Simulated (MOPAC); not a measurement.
# SnH2Cl (SMILES [Cl][SnH2]): PM6-D3H4

Aim: the adiabatic ionisation energy of SnH2Cl at PM6-D3H4, from 2 runs. 

Program for the calculation: MOPAC 23.2.5.

12 further runs of the same task are left out: 12 set aside as unsound or not needed.

## 1. The structure to begin with

SnH2Cl: 4 atoms, total charge 0, spin state doublet. SMILES: `[Cl][SnH2]`. All atoms were displaced at random from a relaxed shape. The run starts from this shape.

Bond lengths: Cl1–Sn2 2.353 Å, Sn2–H3 1.753 Å, Sn2–H4 1.712 Å. Angles: Cl1–Sn2–H3 104.2°, Cl1–Sn2–H4 105.2°, H3–Sn2–H4 110.4°.

## 2. A structure relaxation at PM6-D3H4

Contents of calc.mop:

```
PM6-D3H4 UHF DISP DOUBLET PRECISE GNORM=0.02 CYCLES=300 GRADIENTS AUX(PRECISION=6) T=10M THREADS=1
job ClH2Sn

Cl    -1.890682     0.395586    -0.581178
Sn     0.385292    -0.179144    -0.413200
H      0.411668    -1.503909     0.733786
H      1.148283     1.201821     0.251888
```

Command:

```console
mopac calc.mop
```

calc.out (excerpt; [...] marks lines left out):

```text
MOPAC v23.2.5
PM6-D3H4 CALCULATION RESULTS
[...]
 *  GNORM      - EXIT WHEN GRADIENT NORM DROPS BELOW 0.020
[...]
           Empirical Formula: H2 Cl Sn  =     4 atoms
      MOLECULAR POINT GROUP   :   Cs
[...]
 CYCLE:     1 TIME:   0.008 TIME LEFT: 10.00M  GRAD.:    34.711 HEAT:  19.86179
[...]
 CYCLE:    14 TIME:   0.004 TIME LEFT: 10.00M  GRAD.:     0.012 HEAT:  18.64136
[...]
     SCF FIELD WAS ACHIEVED
[...]
                              SUM =         18.64136 KCAL/MOL = FINAL HEAT OF FORMATION
          TOTAL ENERGY            =       -354.83001 EV
          ELECTRONIC ENERGY       =       -624.09812 EV
          CORE-CORE REPULSION     =        269.26811 EV
          COSMO AREA              =        103.53 SQUARE ANGSTROMS
          COSMO VOLUME            =         92.14 CUBIC ANGSTROMS
          GRADIENT NORM           =          0.01166          =       0.00583 PER ATOM
          IONIZATION POTENTIAL    =          7.971489 EV
          ALPHA SOMO LUMO (EV)    =         -7.971  0.106
          BETA  SOMO LUMO (EV)    =        -10.566 -1.755
          NO. OF ALPHA ELECTRONS  =          7
          NO. OF BETA  ELECTRONS  =          6
          MOLECULAR WEIGHT        =        156.1588         POINT GROUP:  Cs
[...]
                             CARTESIAN COORDINATES
   1   Cl       -1.890825054     0.396891388    -0.586502630
   2   Sn        0.386222294    -0.179880683    -0.390841706
   3    H        0.402003076    -1.545109780     0.625911112
   4    H        1.148701071     1.243273978     0.148716718
           Empirical Formula: H2 Cl Sn  =     4 atoms
      MOLECULAR POINT GROUP   :   Cs
[...]
              NET ATOMIC CHARGES AND DIPOLE CONTRIBUTIONS
  ATOM NO.   TYPE          CHARGE      No. of ELECS.   s-Pop       p-Pop       d-Pop
    1         Cl          -0.408548        7.4085     1.99634     5.41050     0.00170
    2         Sn           0.412134        3.5879     1.48822     2.09965
    3          H          -0.001789        1.0018     1.00179
    4          H          -0.001798        1.0018     1.00180
 DIPOLE           X         Y         Z       TOTAL
 POINT-CHG.     4.462    -1.132     0.371     4.618
 HYBRID        -0.841     0.355     0.760     1.187
 SUM            3.621    -0.777     1.130     3.872
[...]
                    (S**2)  =    0.752009
[...]
 * JOB ENDED NORMALLY *
[...]
```

Run time: 0.08 s. Hardware: 1 thread of Arm Neoverse N1, shared host.

Steps, from the record of the run:

```
step  energy from the first frame kept (eV)  largest force (eV/Å)
   0                                 0.0000                1.1706
   1                                -0.0244                0.9518
   2                                -0.0425                0.1859
   3                                -0.0466                0.1589
   4                                -0.0528                0.0508
   5                                -0.0529                0.0160
   6                                -0.0529                0.0108
   7                                -0.0529                0.0096
   8                                -0.0529                0.0123
   9                                -0.0529                0.0132
  10                                -0.0529                0.0054
  11                                -0.0529                0.0018
  12                                -0.0529                0.0009
  13                                -0.0529                0.0003
```

After the run. Bond lengths: Cl1–Sn2 2.357 Å, Sn2–H3 1.702 Å, Sn2–H4 1.702 Å. Angles: Cl1–Sn2–H3 104.8°, Cl1–Sn2–H4 104.7°, H3–Sn2–H4 118.5°.

## 3. The singlet cation: a geometry optimisation at PM6-D3H4

Contents of input.mop:

```
PM6-D3H4 GNORM=0.05 DISP CHARGE=1 CYCLES=300 AUX(PRECISION=9) THREADS=1
ClH2Sn

Cl    -1.890825 1     0.396891 1    -0.586503 1
Sn     0.386222 1    -0.179881 1    -0.390842 1
H      0.402003 1    -1.545110 1     0.625911 1
H      1.148701 1     1.243274 1     0.148717 1
```

Command:

```console
mopac input.mop
```

input.out (excerpt; [...] marks lines left out):

```text
MOPAC v23.2.5
PM6-D3H4 CALCULATION RESULTS
[...]
 *  GNORM      - EXIT WHEN GRADIENT NORM DROPS BELOW 0.050
[...]
           Empirical Formula: H2 Cl Sn  =     4 atoms
      MOLECULAR POINT GROUP   :   Cs
[...]
 CYCLE:     1 TIME:   0.008 TIME LEFT:  2.00D  GRAD.:    78.768 HEAT:  200.8357
[...]
 CYCLE:    18 TIME:   0.000 TIME LEFT:  2.00D  GRAD.:     0.046 HEAT:  182.5809
[...]
     SCF FIELD WAS ACHIEVED
[...]
                              SUM =        182.58087 KCAL/MOL = FINAL HEAT OF FORMATION
          TOTAL ENERGY            =       -347.72073 EV
          ELECTRONIC ENERGY       =       -621.52253 EV
          CORE-CORE REPULSION     =        273.80179 EV
          COSMO AREA              =        101.87 SQUARE ANGSTROMS
          COSMO VOLUME            =         90.46 CUBIC ANGSTROMS
          GRADIENT NORM           =          0.04628          =       0.02314 PER ATOM
          IONIZATION POTENTIAL    =         16.086481 EV
          HOMO LUMO ENERGIES (EV) =        -16.086 -6.456
          NO. OF FILLED LEVELS    =          6
          MOLECULAR WEIGHT        =        156.1588         POINT GROUP:  C2v
[...]
                             CARTESIAN COORDINATES
   1   Cl       -1.841935330     0.375980154    -0.631477568
   2   Sn        0.324425981    -0.141865221    -0.265814660
   3    H        0.571072154    -1.769291138     0.092379409
   4    H        1.360266715     1.178938099    -0.407774427
           Empirical Formula: H2 Cl Sn  =     4 atoms
      MOLECULAR POINT GROUP   :   C2v
[...]
              NET ATOMIC CHARGES AND DIPOLE CONTRIBUTIONS
  ATOM NO.   TYPE          CHARGE      No. of ELECS.   s-Pop       p-Pop       d-Pop
    1         Cl          -0.235513        7.2355     1.99745     5.23556     0.00249
    2         Sn           1.174482        2.8255     1.29070     1.53482
    3          H           0.030515        0.9695     0.96948
    4          H           0.030516        0.9695     0.96948
 DIPOLE           X         Y         Z       TOTAL
 POINT-CHG.     4.961    -1.186     0.837     5.169
 HYBRID        -0.878     0.210    -0.148     0.914
 SUM            4.084    -0.976     0.689     4.255
[...]
 * JOB ENDED NORMALLY *
[...]
```

It took 0.06 s on 1 thread of Arm Neoverse N1, shared host.

The path in brief:

```
step  energy from the first frame kept (eV)  largest force (eV/Å)
   0                                 0.0000                2.8512
   1                                -0.2761                1.9299
   2                                -0.5090                1.3099
   3                                -0.6663                1.3991
   4                                -0.7395                0.6987
   5                                -0.7655                0.3619
   6                                -0.7694                0.2884
   7                                -0.7774                0.2348
   8                                -0.7830                0.1685
   9                                -0.7881                0.1651
  10                                -0.7907                0.1073
  11                                -0.7915                0.0206
  12                                -0.7916                0.0060
  13                                -0.7916                0.0017
  14                                -0.7916                0.0015
  15                                -0.7916                0.0016
  16                                -0.7916                0.0016
  17                                -0.7916                0.0013
```

After the run. Bond lengths: Cl1–Sn2 2.257 Å, Sn2–H3 1.685 Å, Sn2–H4 1.685 Å. Angles: Cl1–Sn2–H3 113.4°, Cl1–Sn2–H4 113.4°, H3–Sn2–H4 133.3°.

## 4. Outcome

At PM6-D3H4:

| quantity | value |
| --- | --- |
| run 1, PM6-D3H4: total energy at the end | -13.03976 Eh |
| run 1, PM6-D3H4: dipole moment | 3.87 D |
| run 1, PM6-D3H4: HOMO energy (over α and β) | -7.97 eV |
| run 1, PM6-D3H4: LUMO energy (over α and β) | -1.75 eV |
| run 1, PM6-D3H4: dispersion energy | -1.09 kJ/mol |
| run 1, PM6-D3H4: heat of formation | 18.6 kcal/mol |
| run 1, PM6-D3H4: ⟨S²⟩ | 0.752 |
| singlet cation: total energy at the end | -12.77850 Eh |
| singlet cation: HOMO energy | -16.09 eV |
| singlet cation: LUMO energy | -6.46 eV |
| singlet cation: HOMO–LUMO gap | 9.63 eV |
| singlet cation: dispersion energy | -1.09 kJ/mol |
| singlet cation: heat of formation | 182.6 kcal/mol |
| adiabatic ionisation energy (to the singlet cation, no zero-point term) | 7.109 eV |

**Reading.** The adiabatic ionisation energy (to the singlet cation, no zero-point term) is 7.11 eV (686 kJ/mol). The optimisation (run 1, PM6-D3H4) took 13 steps and changed the energy by -0.053 eV. The optimisation (singlet cation) took 17 steps and changed the energy by -0.792 eV.
